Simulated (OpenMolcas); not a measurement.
# GeH2O2 (SMILES [OH][Ge][OH]) at UHF/ANO-RCC-VDZP (DKH2, scramble 0.25)

Aim: the energy along one coordinate of GeH2O2. 

The calculation is run with OpenMolcas 26.06.

6 further runs of the same task are left out: 6 set aside as unsound or not needed.

## (1) The molecule

GeH2O2: 5 atoms, total charge 0, spin state singlet. As SMILES, `[OH][Ge][OH]`. Geometry: relaxed at PBE0-D4/def2-TZVP. This is one conformer, not always the lowest.

Bond lengths: O1–Ge2 1.790 Å, Ge2–O3 1.790 Å, O1–H4 0.961 Å, O3–H5 0.961 Å. Angles: O1–Ge2–O3 102.4°, Ge2–O1–H4 118.8°, Ge2–O3–H5 118.8°.

## (2) An energy scan at UHF/ANO-RCC-VDZP (DKH2, scramble 0.25)

The input, point1.xyz:

```xyz
5
R = 2.884
O     -2.141212    -1.400120     0.790818
Ge    -1.116612    -2.196420     2.023518
O      0.481688    -1.442920     1.738418
H     -0.940900     0.550800    -0.961500
H      0.566188    -0.787420     1.040318
```

The input, job.input:

```
&GATEWAY
  COORD
  point1.xyz
  BASIS
  ANO-RCC-VDZP
  GROUP
  NoSym

&SEWARD

&SCF
  UHF
  SCRAMBLE
  0.25
  PRORBITALS
  0
>>> ForEach K in (1, 2, 3, 4, 5, 6, 7, 8, 9)

&GATEWAY
  COORD
  $CurrDir/point$K.xyz
  BASIS
  ANO-RCC-VDZP
  GROUP
  NoSym

&SEWARD

&SCF
  UHF
  PRORBITALS
  0
  FILEORB
  $Project.UhfOrb
>>> EndDo
```

The run is started by

```
$ export MOLCAS_MEM=1860
$ pymolcas job.input > job.log
```

Log:

```text
--- Start Module: gateway ---
[...]
--- Stop Module: gateway /rc=_RC_ALL_IS_WELL_ ---
[...]
      Basis functions           65
[...]
       Convergence after  31 Iterations
[...]
::    Total SCF energy                              -2247.9828753946
[...]
       Convergence after   4 Iterations
[...]
::    Total SCF energy                              -2247.9828753989
[...]
       Convergence after  10 Iterations
[...]
::    Total SCF energy                              -2248.1198376060
[...]
--- Start Module: seward ---
[...]
--- Stop Module: seward /rc=_RC_ALL_IS_WELL_ ---
[...]
--- Start Module: scf ---
[...]
       Convergence after  10 Iterations
[...]
::    Total SCF energy                              -2248.1106569081
[...]
      Total spin, S                                    -0.0000000000
[...]
      Total electronic charge=   50.000000
      Total            charge=   -0.000000
[...]
      Dipole Moment (debye):
      Origin of the operator (angstrom)=   -0.1818   -0.5749    0.5462
                   X=  2.5270E-01               Y=  7.1113E-01               Z= -7.0702E-01           Total=  1.0341E+00
      Quadrupole Moment (debye*angstrom):
[...]
--- Stop Module: scf /rc=_RC_ALL_IS_WELL_ ---
[...]
```

Run time: 2.1 min. Hardware: 1 thread of Intel Xeon Platinum 8259CL at 2.50GHz (Skylake/Cascade Lake), shared host; peak memory 0.41 GiB.

The scan, from its lowest point:

```csv
H4–O1 (Å),energy (kJ/mol)
2.884,359.6
2.307,358.6
1.923,352.0
1.634,325.1
1.394,240.3
1.202,109.0
1.057,26.3
0.961,0.0
0.865,24.1
```

## (3) Results

At UHF/ANO-RCC-VDZP (DKH2, scramble 0.25):

| quantity | value |
| --- | --- |
| lowest energy of the scan | -2248.11984 Eh |
